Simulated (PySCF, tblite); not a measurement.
# C₇H₁₂B₂: geometry, infrared bands and NMR shifts

Aim: predict the infrared bands and NMR shifts of C₇H₁₂B₂ (`BC[C@@H]1[C@@H](B)[C@@H]1C#CC`).

Programs: tblite 0.8.0 and PySCF 2.14.0, with density-fitted response routines of our own. Each step states its level of theory. These are calculated values for one molecule in the gas phase, unless marked as measured. Atoms are numbered from 0 throughout.

### Step 1. The molecule as given

21 atoms, charge 0, multiplicity 1; geometry from: force field or distance geometry start.

Bonds of the start (Å): B0–C1 1.59, C1–C2 1.50, C2–C3 1.49, C3–B4 1.59, C3–C5 1.51, C5–C6 1.47, C6–C7 1.20, C7–C8 1.46, C5–C2 1.50, B0–H9 1.20, B0–H10 1.19, C1–H11 1.10, C1–H12 1.11, C2–H13 1.13, C3–H14 1.10, B4–H15 1.19, B4–H16 1.19, C5–H17 1.12, C8–H18 1.12, C8–H19 1.12, C8–H20 1.12.

### Step 2. Geometry optimisation with GFN2-xTB

The job: settings as JSON, then the geometry in Å.

```
{"job": {"kind": "relax", "xc": "GFN2-xTB", "basis": "xTB"}, "charge": 0, "multiplicity": 1}
B     -1.878500     1.941100     0.279800
C     -0.878500     1.196500    -0.714600
C     -1.087500    -0.278000    -0.575700
C     -0.917600    -0.974600     0.726500
B     -2.020800    -2.081400     1.028600
C      0.073900    -1.202500    -0.383100
C      1.383200    -0.551200    -0.286800
C      2.460900    -0.029900    -0.216200
C      3.786900     0.585100    -0.130100
H     -2.703900     1.248800     0.808200
H     -2.204400     3.044300    -0.022800
H      0.145500     1.541100    -0.492600
H     -1.193300     1.490400    -1.734500
H     -1.945900    -0.662800    -1.199300
H     -0.549100    -0.449300     1.622100
H     -3.172900    -1.803500     0.988400
H     -1.766500    -3.081200     1.618000
H      0.013700    -2.129400    -1.000100
H      3.895200     1.207900     0.788500
H      4.583500    -0.202500    -0.064000
H      3.967100     1.208100    -1.040600
```

On the command line:

```sh
$ OMP_NUM_THREADS=1 python probes_run.py task.json out
```

This one command runs all jobs of the session in turn.

The log of the run:

```text
step      E/eV     max force
  0    -637.77409    1.865
  1    -637.96655    2.571
  2    -638.07449    3.569
  3    -638.22733    0.680
  4    -638.27889    0.661
  5    -638.31322    0.397
  6    -638.33088    0.334
  7    -638.35207    0.339
  8    -638.36892    0.361
  9    -638.38332    0.313
 10    -638.39504    0.273
 11    -638.40607    0.294
 12    -638.41445    0.261
 13    -638.41981    0.194
 14    -638.42367    0.189
 15    -638.42827    0.238
 16    -638.43416    0.298
 17    -638.43981    0.203
 18    -638.44375    0.146
 19    -638.44648    0.128
 20    -638.44919    0.192
 21    -638.45243    0.194
 22    -638.45549    0.111
 23    -638.45793    0.132
 24    -638.46022    0.132
 25    -638.46334    0.188
 26    -638.46761    0.181
 27    -638.47213    0.132
 28    -638.47559    0.125
 29    -638.47822    0.136
 30    -638.48096    0.152
 31    -638.48411    0.138
 32    -638.48734    0.145
 33    -638.49029    0.157
 34    -638.49320    0.146
 35    -638.49658    0.128
 36    -638.50075    0.173
 37    -638.50563    0.166
 38    -638.51075    0.181
 39    -638.51629    0.182
 40    -638.52129    0.208
 41    -638.52430    0.284
 42    -638.53139    0.216
 43    -638.53985    0.249
 44    -638.55023    0.353
 45    -638.56368    0.393
 46    -638.57701    0.360
 47    -638.59050    0.313
 48    -638.60022    0.402
 49    -638.60840    0.502
 50    -638.62500    0.309
 51    -638.63914    0.213
 52    -638.64842    0.258
 53    -638.65563    0.241
 54    -638.66088    0.194
 55    -638.66510    0.166
 56    -638.66799    0.170
 57    -638.67073    0.108
 58    -638.67308    0.129
 59    -638.67494    0.098
 60    -638.67689    0.094
 61    -638.67885    0.098
 62    -638.68091    0.105
 63    -638.68323    0.110
 64    -638.68545    0.099
 65    -638.68727    0.085
 66    -638.68873    0.078
 67    -638.69009    0.104
 68    -638.69128    0.117
 69    -638.69274    0.124
 70    -638.69447    0.109
 71    -638.69805    0.105
 72    -638.69950    0.121
 73    -638.70179    0.106
 74    -638.70335    0.135
 75    -638.70502    0.129
 76    -638.70722    0.164
 77    -638.70982    0.138
 78    -638.71202    0.080
 79    -638.71325    0.078
 80    -638.71445    0.074
 81    -638.71537    0.056
 82    -638.71601    0.041
 83    -638.71638    0.048
 84    -638.71671    0.046
 85    -638.71711    0.044
 86    -638.71762    0.048
 87    -638.71812    0.045
 88    -638.71845    0.047
 89    -638.71869    0.046
 90    -638.71893    0.041
 91    -638.71922    0.041
 92    -638.71952    0.044
 93    -638.71976    0.030
 94    -638.71992    0.028
 95    -638.72002    0.021
 96    -638.72011    0.017
 97    -638.72018    0.016
 98    -638.72024    0.015
 99    -638.72030    0.016
100    -638.72036    0.012
101    -638.72041    0.013
102    -638.72046    0.013
103    -638.72050    0.011
104    -638.72052    0.008
```

Along the way: (not every step is listed)

```tsv
step	energy from step 0 (eV)	largest force (eV/Å)
0	0.0000	1.8646
1	-0.1925	2.5707
2	-0.3004	3.5691
3	-0.4532	0.6798
4	-0.5048	0.6609
5	-0.5391	0.3973
6	-0.5568	0.3339
7	-0.5780	0.3391
8	-0.5948	0.3606
17	-0.6657	0.2034
26	-0.6935	0.1807
35	-0.7225	0.1284
44	-0.7761	0.3527
53	-0.8815	0.2410
62	-0.9068	0.1047
71	-0.9240	0.1045
80	-0.9404	0.0736
89	-0.9446	0.0463
98	-0.9461	0.0153
99	-0.9462	0.0155
100	-0.9463	0.0124
101	-0.9463	0.0133
102	-0.9464	0.0135
103	-0.9464	0.0110
104	-0.9464	0.0083
```

Close pairs (by a distance rule), those that changed most:

```tsv
bond	before (Å)	after (Å)	change (Å)
C3–B4	1.592	1.530	-0.061
C2–H13	1.129	1.084	-0.045
C5–C6	1.466	1.426	-0.039
C3–C5	1.505	1.543	+0.038
C2–C3	1.487	1.524	+0.038
C8–H19	1.122	1.090	-0.032
B0–H9	1.200	1.169	-0.031
C5–H17	1.115	1.084	-0.031
```

The final coordinates are the input of the step that follows.

### Step 3. Vibrational analysis with GFN2-xTB

The job: settings as JSON, then the geometry in Å.

```
{"job": {"kind": "ir", "xc": "GFN2-xTB", "basis": "xTB"}, "charge": 0, "multiplicity": 1}
B     -2.105386     2.094084     0.153099
C     -1.012096     1.261730    -0.603067
C     -1.169231    -0.241575    -0.587240
C     -0.917708    -0.992736     0.714836
B     -1.808573    -2.164090     1.134866
C      0.015688    -1.140688    -0.505292
C      1.330283    -0.598794    -0.395829
C      2.423468    -0.114718    -0.280133
C      3.749343     0.452439    -0.163345
H     -2.912669     1.573440     0.818927
H     -2.092764     3.260081     0.059320
H     -0.040671     1.513618    -0.158756
H     -0.925814     1.593948    -1.643726
H     -1.999314    -0.601706    -1.184090
H     -0.491509    -0.356168     1.484766
H     -2.257354    -2.878821     0.321791
H     -2.044048    -2.354622     2.265186
H     -0.027946    -2.086216    -1.034439
H      3.818519     1.057762     0.740874
H      4.492806    -0.342977    -0.112024
H      3.966056     1.082952    -1.026195
```

The log of the run:

```text
mode    cm-1     km/mol
  1      16.0      0.02
  2      54.9      0.10
  3      77.7      0.16
  4      96.3      0.14
  5     124.7      1.64
  6     146.6      3.29
  7     205.8      1.30
  8     247.6      2.98
  9     259.9      1.75
 10     266.2      2.17
 11     298.9      1.31
 12     329.8      0.67
 13     397.4      2.85
 14     440.8      0.60
 15     544.8      0.04
 16     587.4      0.84
 17     751.3      7.06
 18     768.5     29.29
 19     791.3     16.59
 20     832.5     71.94
 21     855.6     56.69
 22     878.5    185.44
 23     932.0      1.46
 24     968.5     57.20
 25     981.4      4.25
 26    1014.4      6.78
 27    1025.7     11.82
 28    1028.8      6.67
 29    1071.6     23.30
 30    1090.8     14.67
 31    1091.2      9.07
 32    1145.8      2.38
 33    1193.9     59.10
 34    1195.9      5.81
 35    1215.0    120.57
 36    1223.6     12.18
 37    1270.4     42.35
 38    1287.7     69.71
 39    1334.2     11.04
 40    1391.9      4.93
 41    1429.7     24.61
 42    1441.2     29.45
 43    1458.8      4.30
 44    1459.4      4.35
 45    2396.8      8.62
 46    2622.4    163.11
 47    2640.4    103.89
 48    2656.2    161.20
 49    2675.4    126.75
 50    2912.5     18.33
 51    2942.5     33.88
 52    2993.7     28.33
 53    2997.5     25.25
 54    3005.9     35.96
 55    3020.3     12.03
 56    3028.1     22.68
 57    3040.7     90.09
```

Which atoms move in the most intense modes:

```tsv
cm⁻¹	km/mol	atoms
832	71.9	H15 22 %, H16 21 %, B4 19 %
878	185.4	H9 15 %, B0 14 %, C3 14 %, H10 12 %
1215	120.6	H16 21 %, B4 18 %, H15 17 %, H17 16 %
2622	163.1	H15 73 %, H16 22 %
2640	103.9	H10 61 %, H9 35 %
2656	161.2	H16 70 %, H15 19 %, B4 11 %
2675	126.8	H9 57 %, H10 31 %, B0 11 %
3041	90.1	H13 70 %, H14 14 %
```

### Step 4. Shielding tensors: PBE0/pcSseg-1

The job, as its differences from that of step 3:

```diff
@@ -1,2 +1,2 @@
-{"job": {"kind": "ir", "xc": "GFN2-xTB", "basis": "xTB"}, "charge": 0, "multiplicity": 1}
+{"job": {"kind": "nmr", "xc": "PBE0", "basis": "pcSseg-1"}, "charge": 0, "multiplicity": 1}
 B     -2.105386     2.094084     0.153099
```

Level: GIAO PBE0/pcSseg-1 NMR shielding, non-relativistic, gas phase.

The log of the run:

```text
coarse grid: 17216 points
cycle   1  E = -322.9752068713  dE =  1.086e+00  |g| = 4.247e-01  |ddm| = 4.408e+00
cycle   2  E = -322.9881325067  dE = -1.293e-02  |g| = 3.815e-01  |ddm| = 1.061e+00
cycle   3  E = -323.0262968585  dE = -3.816e-02  |g| = 6.298e-02  |ddm| = 4.750e-01
cycle   4  E = -323.0269403523  dE = -6.435e-04  |g| = 3.709e-02  |ddm| = 9.289e-02
cycle   5  E = -323.0272207420  dE = -2.804e-04  |g| = 1.674e-02  |ddm| = 4.329e-02
cycle   6  E = -323.0272879227  dE = -6.718e-05  |g| = 3.279e-03  |ddm| = 1.510e-02
cycle   7  E = -323.0272903952  dE = -2.472e-06  |g| = 9.094e-04  |ddm| = 4.201e-03
final grid: 165336 points
cycle   8  E = -323.0795496977  dE = -6.447e-05  |g| = 8.094e-03  |ddm| = 5.889e-02
cycle   9  E = -323.0795471105  dE =  2.587e-06  |g| = 8.906e-03  |ddm| = 1.867e-02
cycle  10  E = -323.0795675337  dE = -2.042e-05  |g| = 1.288e-03  |ddm| = 9.497e-03
cycle  11  E = -323.0795679022  dE = -3.685e-07  |g| = 5.283e-04  |ddm| = 1.663e-03
cycle  12  E = -323.0795679649  dE = -6.266e-08  |g| = 1.670e-04  |ddm| = 4.982e-04
cycle  13  E = -323.0795679714  dE = -6.458e-09  |g| = 4.535e-05  |ddm| = 1.678e-04
cycle  14  E = -323.0795679719  dE = -4.936e-10  |g| = 7.816e-06  |ddm| = 5.177e-05
converged SCF energy = -323.0795679719

GIAO shielding tensors (ppm)
atom      isotropic    diamagn.    paramagn.     s11        s22        s33       span
  0 B        6.594     191.728    -185.134    -73.941    -32.507    126.229    200.170
  1 C      149.023     249.239    -100.216    116.655    155.822    174.592     57.938
  2 C      149.432     254.993    -105.561    116.158    160.465    171.672     55.513
  3 C      145.785     256.365    -110.580     84.624    162.046    190.684    106.060
  4 B       17.284     193.331    -176.047    -59.021    -14.188    125.059    184.080
  5 C      160.903     258.939     -98.036    138.091    156.671    187.949     49.858
  6 C      100.818     254.908    -154.091      7.966     20.854    273.633    265.666
  7 C      100.404     269.255    -168.851     12.958     26.471    261.784    248.827
  8 C      181.862     253.915     -72.053    174.126    174.644    196.815     22.689
  9 H       23.611      29.607      -5.997     14.055     27.291     29.486     15.431
 10 H       23.568      29.274      -5.706     15.975     26.984     27.744     11.769
 11 H       29.979      32.102      -2.123     23.973     31.415     34.549     10.576
 12 H       29.123      30.607      -1.484     24.009     27.498     35.863     11.854
 13 H       29.672      34.107      -4.435     23.604     27.390     38.021     14.417
 14 H       30.724      34.415      -3.691     25.521     30.686     35.964     10.443
 15 H       24.926      30.749      -5.824     16.495     28.043     30.238     13.743
 16 H       24.009      30.048      -6.039     17.375     27.176     27.477     10.102
 17 H       29.440      32.191      -2.751     21.634     28.029     38.656     17.022
 18 H       29.742      30.888      -1.146     24.504     28.238     36.484     11.979
 19 H       29.606      26.629       2.977     24.315     27.721     36.782     12.467
 20 H       29.632      29.074       0.558     24.151     28.032     36.714     12.562
```

It took 93 s on 1 thread of Arm Neoverse N1, shared host; peak memory 0.96 GiB.

The references, computed at this level on geometries of the same kind, shield at (ppm): 1H TMS 31.72, 13C TMS 186.9, 11B BF3·OEt2 100.1. Their shielding less the atom's gives the shift. The references are single molecules in the gas phase. Atoms listed in one row are averaged.

```tsv
atoms	environment	σ (ppm)	δ (ppm)	δ scaled to CDCl3
C7	alkyne carbon	100.4	86.5	82.5
C6	alkyne carbon	100.8	86.1	82.1
C3	three-membered-ring carbon	145.8	41.1	38.2
C1	sp3 CH2 bonded to B	149.0	37.9	35.1
C2	three-membered-ring carbon	149.4	37.5	34.7
C5	three-membered-ring carbon	160.9	26.0	23.5
C8	propargylic methyl carbon	181.9	5.1	3.0
H9, H10	hydrogen on a boron bonded to C	23.59	8.13	–
H15, H16	hydrogen on a boron bonded to C	24.47	7.25	–
H12	hydrogen on an sp3 CH2 bonded to B	29.12	2.59	2.55
H17	hydrogen on a three-membered-ring carbon	29.44	2.28	2.25
H18, H19, H20	hydrogen on a propargylic methyl carbon	29.66	2.06	2.04
H13	hydrogen on a three-membered-ring carbon	29.67	2.05	2.03
H11	hydrogen on an sp3 CH2 bonded to B	29.98	1.74	1.74
H14	hydrogen on a three-membered-ring carbon	30.72	0.99	1.04
B0	boron bonded to C, 2 H	6.6	93.5	–
B4	boron bonded to C, 2 H	17.3	82.8	–
```

The scaled column applies a straight-line fit of computed shieldings to shifts measured in CDCl3 (root-mean-square error 0.16 ppm for H, 1.9 ppm for C).

The run also stored atomic charges by several schemes (e):

```tsv
atoms	Mulliken	IAO	Hirshfeld	ESP fit
B0	0.20	0.08	0.17	0.42
C1	-0.36	-0.41	-0.14	-0.13
C2	-0.18	-0.08	-0.02	-0.05
C3	-0.34	-0.27	-0.11	-0.18
B4	0.23	0.03	0.14	0.32
C5	-0.21	-0.12	-0.02	-0.02
C6	0.11	-0.07	-0.06	-0.33
C7	-0.34	-0.06	-0.05	0.17
C8	-0.19	-0.43	-0.10	-0.55
```

Mayer bond orders: B0–C1 1.01, C1–C2 1.03, C2–C3 0.86, C3–B4 1.05, C3–C5 0.83, C5–C6 1.16, C6–C7 2.48, C7–C8 1.24, C5–C2 0.94.

Ring of atoms C2, C3, C5: NICS(0) -42.0, NICS(1) -7.5, NICS(1)zz -21.4 ppm (means of both faces).

The two faces differ (NICS(1)zz -18.5 and -24.4 ppm).

In rings of three or four atoms NICS is ruled by the nearby σ bonds, so it says little on aromaticity.

The fields below are evaluated on a grid from the run's orbitals.

Frontier orbitals at PBE0/pcSseg-1, with the share of their density that lies nearest to each atom:

```tsv
orbital	energy (eV)	lies on
HOMO	-6.91	C7 32 %; C6 24 %; C5 10 %
LUMO	-1.40	B0 52 %; H9, H10 about 15 % each; H11 6 %
```

ELF in a plane through or near 7 of the atoms.

Ten even steps from ' ' (0.00) to '@' (1.00):
```
                                                        
                                                        
                              ::##%%++                  
                            ::@@@@@@@@==                
                            ..%%@@@@@@==                
                              --%%****==--              
                        %%%%==++--@@==@@@@**            
          ....          @@@@@@**%%++@@@@@@%%            
        ::++++--..::::  --%%**--::..::**##::            
        ::++++++++++##++      ..::..                    
      --##%%--++%%--%%##==..::++##**--                  
      @@@@@@@@==**##%%##==::**::::%%##..                
      ##@@@@%%  ::****++::::****%%@@....                
        ..--      ::::..    ::==++  --**==              
                                  ..****--              
                                    ::..                
                                                        
                                                        
                                                        
                                                        
```
The map spans 14.0 Å across and 12.1 Å up, centred on the molecule. Atoms in the plane (x, y in Å): B0 (1.8, 2.3), C3 (1.1, -1.0), B4 (2.2, -2.1), C8 (-3.8, -0.1), H10 (1.7, 3.5), H11 (-0.2, 1.5), H19 (-4.4, -1.0).

On the surface of density 0.002 e/bohr³ the electrostatic potential runs from -0.81 V near C6 to 1.45 V near B0.

### Step 5. Summary of results

| quantity | value |
| --- | --- |
| strongest single infrared mode (GFN2-xTB) | 878 cm⁻¹, 185 km/mol |
| zero-point energy (GFN2-xTB) | 103.2 kcal/mol |
| 13C shifts against TMS (PBE0/pcSseg-1) | 86.5, 86.1, 41.1, 37.9, 37.5, 26.0, 5.1 ppm |
| 1H shifts against TMS (PBE0/pcSseg-1, means over atoms taken as alike) | 8.13, 7.25, 2.59, 2.28, 2.06, 2.05, 1.74, 0.99 ppm |
| 11B shifts against BF3·OEt2 (PBE0/pcSseg-1) | 93.5, 82.8 ppm |
| surface potential, least and greatest | -0.81 V and 1.45 V |

Over 104 steps the energy fell by 0.946 eV; of the close pairs, C3–B4 changed most, 1.592 to 1.530 Å. All 57 modes are real, so the xTB geometry is a minimum. The strongest single mode, at 878 cm⁻¹, has its largest shares on H9, B0, C3 and H10 (the list is cut at 4 atoms). Unscaled tight-binding wavenumbers are off by several per cent, some by more. Its intensities can rank the bands wrongly. At PBE0/pcSseg-1: The largest span, 266 ppm, is at C6, where the paramagnetic term is -154 ppm. By nearest atom (PBE0/pcSseg-1), the HOMO sits on C7 32 %; C6 24 % and the LUMO on B0 52 %; H9, H10 about 15 % each.
